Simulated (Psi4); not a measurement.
# revPBE/def2-SVPD (core potential) run of InNH3Cl (SMILES [NH2][InH][Cl])

Aim: the vertical singlet–triplet gap of InNH3Cl at revPBE/def2-SVPD (core potential), from 2 runs. The job is set up through a Python script.

Program for the calculation: Psi4 1.11.

2 further runs of the same task are left out: 2 set aside as unsound or not needed.

## Step 1: The structure to begin with

The species is InNH3Cl (6 atoms), meant as a singlet with charge 0. SMILES: `[NH2][InH][Cl]`. The shape is that of a PBE0-D4/def2-TZVP optimisation.

Bond lengths: N1–In2 1.995 Å, In2–Cl3 2.339 Å, N1–H4 1.007 Å, N1–H5 1.008 Å, In2–H6 1.693 Å. Angles: N1–In2–Cl3 109.2°, N1–In2–H6 131.5°, Cl3–In2–H6 119.1°, In2–N1–H4 121.6°, In2–N1–H5 118.5°, H4–N1–H5 111.0°.

## Step 2: A single-point energy at revPBE/def2-SVPD (core potential)

job.py reads:

```python
import psi4

psi4.set_memory(2200000000)
psi4.set_num_threads(1)
psi4.core.set_output_file('run.log', False)

mol = psi4.geometry("""
N     -1.020800     0.188100    -0.504100
In     0.792100     0.148600     0.327900
Cl     0.990800    -1.771000     1.649200
H     -1.219400     0.761400    -1.308200
H     -1.558200    -0.664500    -0.526800
H      2.057500     1.273400     0.315800
symmetry c1
""")

options = {'basis': 'def2-SVPD', 'puream': True, 'e_convergence': 1e-09, 'd_convergence': 1e-08, 'scf_type': 'pk', 'dft_radial_points': 99, 'dft_spherical_points': 590}
psi4.set_options(options)

E, wfn = psi4.energy('REVPBE', molecule=mol, return_wfn=True)
print(f'total energy {E:.8f} hartree = {E * 27.211386:.5f} eV')
```

Command:

```console
$ python job.py
```

run.log:

```text
[...]
    !!!  WARNING: ECP capability is in beta. Please check occupations closely.  !!!
[...]
  Running in c1 symmetry.
[...]
  Nuclear repulsion =  168.696243349093265
[...]
  Multiplicity = 1
[...]
  Nalpha       = 24
  Nbeta        = 24
[...]
    Number of basis functions: 103
[...]
   @RKS iter   1:  -706.16493312473892   -4.88827e-01   1.02076e-02 DIIS/ADIIS
[...]
   @RKS iter  13:  -706.70593240457629   -6.93490e-12   4.72221e-09 DIIS
[...]
    Orbital Energies [Eh]
    ---------------------
    Doubly Occupied:
       1A   -100.637194     2A    -14.006621     3A     -9.157334
       4A     -6.979405     5A     -6.973776     6A     -6.972890
       7A     -4.506831     8A     -2.953092     9A     -2.946564
      10A     -2.942760    11A     -0.773300    12A     -0.742978
      13A     -0.715556    14A     -0.713325    15A     -0.710314
      16A     -0.698391    17A     -0.678912    18A     -0.437470
      19A     -0.408654    20A     -0.320396    21A     -0.297894
      22A     -0.271876    23A     -0.260500    24A     -0.228283
[...]
  @RKS Final Energy:  -706.70593240457629
   => Energetics <=
    Nuclear Repulsion Energy =            168.6962433490932654
    One-Electron Energy =               -1382.6028610377477435
    Two-Electron Energy =                 560.1352936179339395
    DFT Exchange-Correlation Energy =     -52.9346083338557563
    Empirical Dispersion Energy =           0.0000000000000000
    VV10 Nonlocal Energy =                  0.0000000000000000
    Total Energy =                       -706.7059324045762878
[...]
 Multipole Moments:
 ------------------------------------------------------------------------------------
     Multipole            Electronic (a.u.)      Nuclear  (a.u.)        Total (a.u.)
 ------------------------------------------------------------------------------------
 L = 1.  Multiply by 2.5417464519 to convert [e a0] to [Debye]
 Dipole X            :         11.5561753          -11.7325688           -0.1763935
 Dipole Y            :         24.5296857          -23.7233162            0.8063696
 Dipole Z            :        -10.2117344            9.3032015           -0.9085329
 Magnitude           :                                                    1.2275091
[...]
```

The script printed:

```text
total energy -706.70593240 hartree = -19230.44792 eV
```

Wall time 13 s (1 thread of Intel Xeon 6975P-C (Granite Rapids), shared host); peak memory 0.86 GiB.

## Step 3: The triplet, same level

clh3inn.xyz reads:

```xyz
6
ClH3InN
N     -1.020800     0.188100    -0.504100
In     0.792100     0.148600     0.327900
Cl     0.990800    -1.771000     1.649200
H     -1.219400     0.761400    -1.308200
H     -1.558200    -0.664500    -0.526800
H      2.057500     1.273400     0.315800
```

calc.py reads:

```python
import psi4

psi4.set_memory(2200000000)
psi4.set_num_threads(1)
psi4.set_output_file('clh3inn.out', False)

with open('clh3inn.xyz') as f:
    atoms = ''.join(f.readlines()[2:])
geom = psi4.geometry('0 3\n' + atoms + 'symmetry c1\nno_reorient\nno_com')

options = {'basis': 'def2-SVPD', 'reference': 'uks', 'puream': True, 'e_convergence': 1e-09, 'd_convergence': 1e-08, 'scf_type': 'pk', 'dft_radial_points': 99, 'dft_spherical_points': 590, 'maxiter': 100}
psi4.set_options(options)

e, wfn = psi4.energy('revpbe', molecule=geom, return_wfn=True)
psi4.oeprop(wfn, 'DIPOLE', 'WIBERG_LOWDIN_INDICES', 'QUADRUPOLE')
print('E =', round(e, 9))
for k, v in sorted(psi4.core.scalar_variables().items()):
    print(f'{k:45s} {v:18.10f}')
```

Command:

```console
$ python calc.py
```

clh3inn.out:

```text
[...]
    !!!  WARNING: ECP capability is in beta. Please check occupations closely.  !!!
[...]
  Running in c1 symmetry.
[...]
  Nuclear repulsion =  168.696243349093237
[...]
  Multiplicity = 3
[...]
  Nalpha       = 25
  Nbeta        = 23
[...]
    Number of basis functions: 103
[...]
   @UKS iter   1:  -705.76476564946176   -9.58846e-02   1.11820e-02 DIIS/ADIIS
[...]
   @UKS iter  21:  -706.54066035084520   -2.95586e-12   2.20372e-09 DIIS
[...]
   @S^2 Observed:                2.004611388E+00
[...]
    Orbital Energies [Eh]
    ---------------------
    Alpha Occupied:
       1A   -100.654713     2A    -14.096657     3A     -9.175143
       4A     -6.995496     5A     -6.994840     6A     -6.990203
       7A     -4.494341     8A     -2.936775     9A     -2.935401
      10A     -2.932642    11A     -0.853687    12A     -0.749575
      13A     -0.706209    14A     -0.702237    15A     -0.700863
      16A     -0.697818    17A     -0.683433    18A     -0.511974
      19A     -0.443018    20A     -0.349571    21A     -0.339828
      22A     -0.304362    23A     -0.289319    24A     -0.278233
      25A     -0.088464
    Alpha Virtual:
[...]
  @UKS Final Energy:  -706.54066035084520
   => Energetics <=
    Nuclear Repulsion Energy =            168.6962433490932369
    One-Electron Energy =               -1381.7517365969906677
    Two-Electron Energy =                 559.4132103108092906
    DFT Exchange-Correlation Energy =     -52.8983774137570464
    Empirical Dispersion Energy =           0.0000000000000000
    VV10 Nonlocal Energy =                  0.0000000000000000
    Total Energy =                       -706.5406603508452008
[...]
 Multipole Moments:
 ------------------------------------------------------------------------------------
     Multipole            Electronic (a.u.)      Nuclear  (a.u.)        Total (a.u.)
 ------------------------------------------------------------------------------------
 L = 1.  Multiply by 2.5417464519 to convert [e a0] to [Debye]
 Dipole X            :        -49.7532407           48.3996655           -1.3535752
 Dipole Y            :         46.7850320          -45.9192110            0.8658210
 Dipole Z            :        -56.8344307           56.4544342           -0.3799966
 Magnitude           :                                                    1.6511236
 L = 2.  Multiply by 1.3450342976 to convert [e a0^2] to [Debye ang]
 Quadrupole XX       :       -196.0289722          161.7941193          -34.2348529
 Quadrupole XY       :         93.6000958          -92.7594176            0.8406782
[...]
```

Standard output:

```text
E = -706.540660351
CURRENT ENERGY                                   -706.5406603508
CURRENT REFERENCE ENERGY                         -706.5406603508
DD SOLVATION ENERGY                                 0.0000000000
DFT FUNCTIONAL TOTAL ENERGY                      -706.5406603508
DFT TOTAL ENERGY                                 -706.5406603508
DFT VV10 ENERGY                                     0.0000000000
DFT XC ENERGY                                     -52.8983774138
GRID ELECTRONS ALPHA                               25.0000010522
GRID ELECTRONS BETA                                23.0000004801
GRID ELECTRONS TOTAL                               48.0000015323
NUCLEAR REPULSION ENERGY                          168.6962433491
ONE-ELECTRON ENERGY                             -1381.7517365970
PCM POLARIZATION ENERGY                             0.0000000000
PE ENERGY                                           0.0000000000
SCF ITERATION ENERGY                             -706.5406603508
SCF ITERATIONS                                     21.0000000000
SCF TOTAL ENERGY                                 -706.5406603508
TWO-ELECTRON ENERGY                               559.4132103108
XC GRID RADIAL POINTS                              99.0000000000
XC GRID SPHERICAL POINTS                          590.0000000000
XC GRID TOTAL POINTS                           336767.0000000000
```

Run time: 26 s. Hardware: 1 thread of Intel Xeon 6975P-C (Granite Rapids), shared host; peak memory 0.86 GiB.

## Step 4: Outcome

At revPBE/def2-SVPD (core potential):

| quantity | value |
| --- | --- |
| singlet: total energy | -706.70593 Eh |
| singlet: dipole moment | 3.12 D |
| singlet: HOMO energy | -6.21 eV |
| singlet: LUMO energy | -1.95 eV |
| singlet: HOMO–LUMO gap | 4.26 eV |
| triplet: total energy | -706.54066 Eh |
| triplet: dipole moment | 4.20 D |
| triplet: HOMO energy (highest over α and β) | -2.41 eV |
| triplet: ⟨S²⟩ | 2.005 |
| vertical energy of the triplet above the singlet | 4.497 eV |

In words: At this shape the triplet lies 4.50 eV (104 kcal/mol) above the singlet.
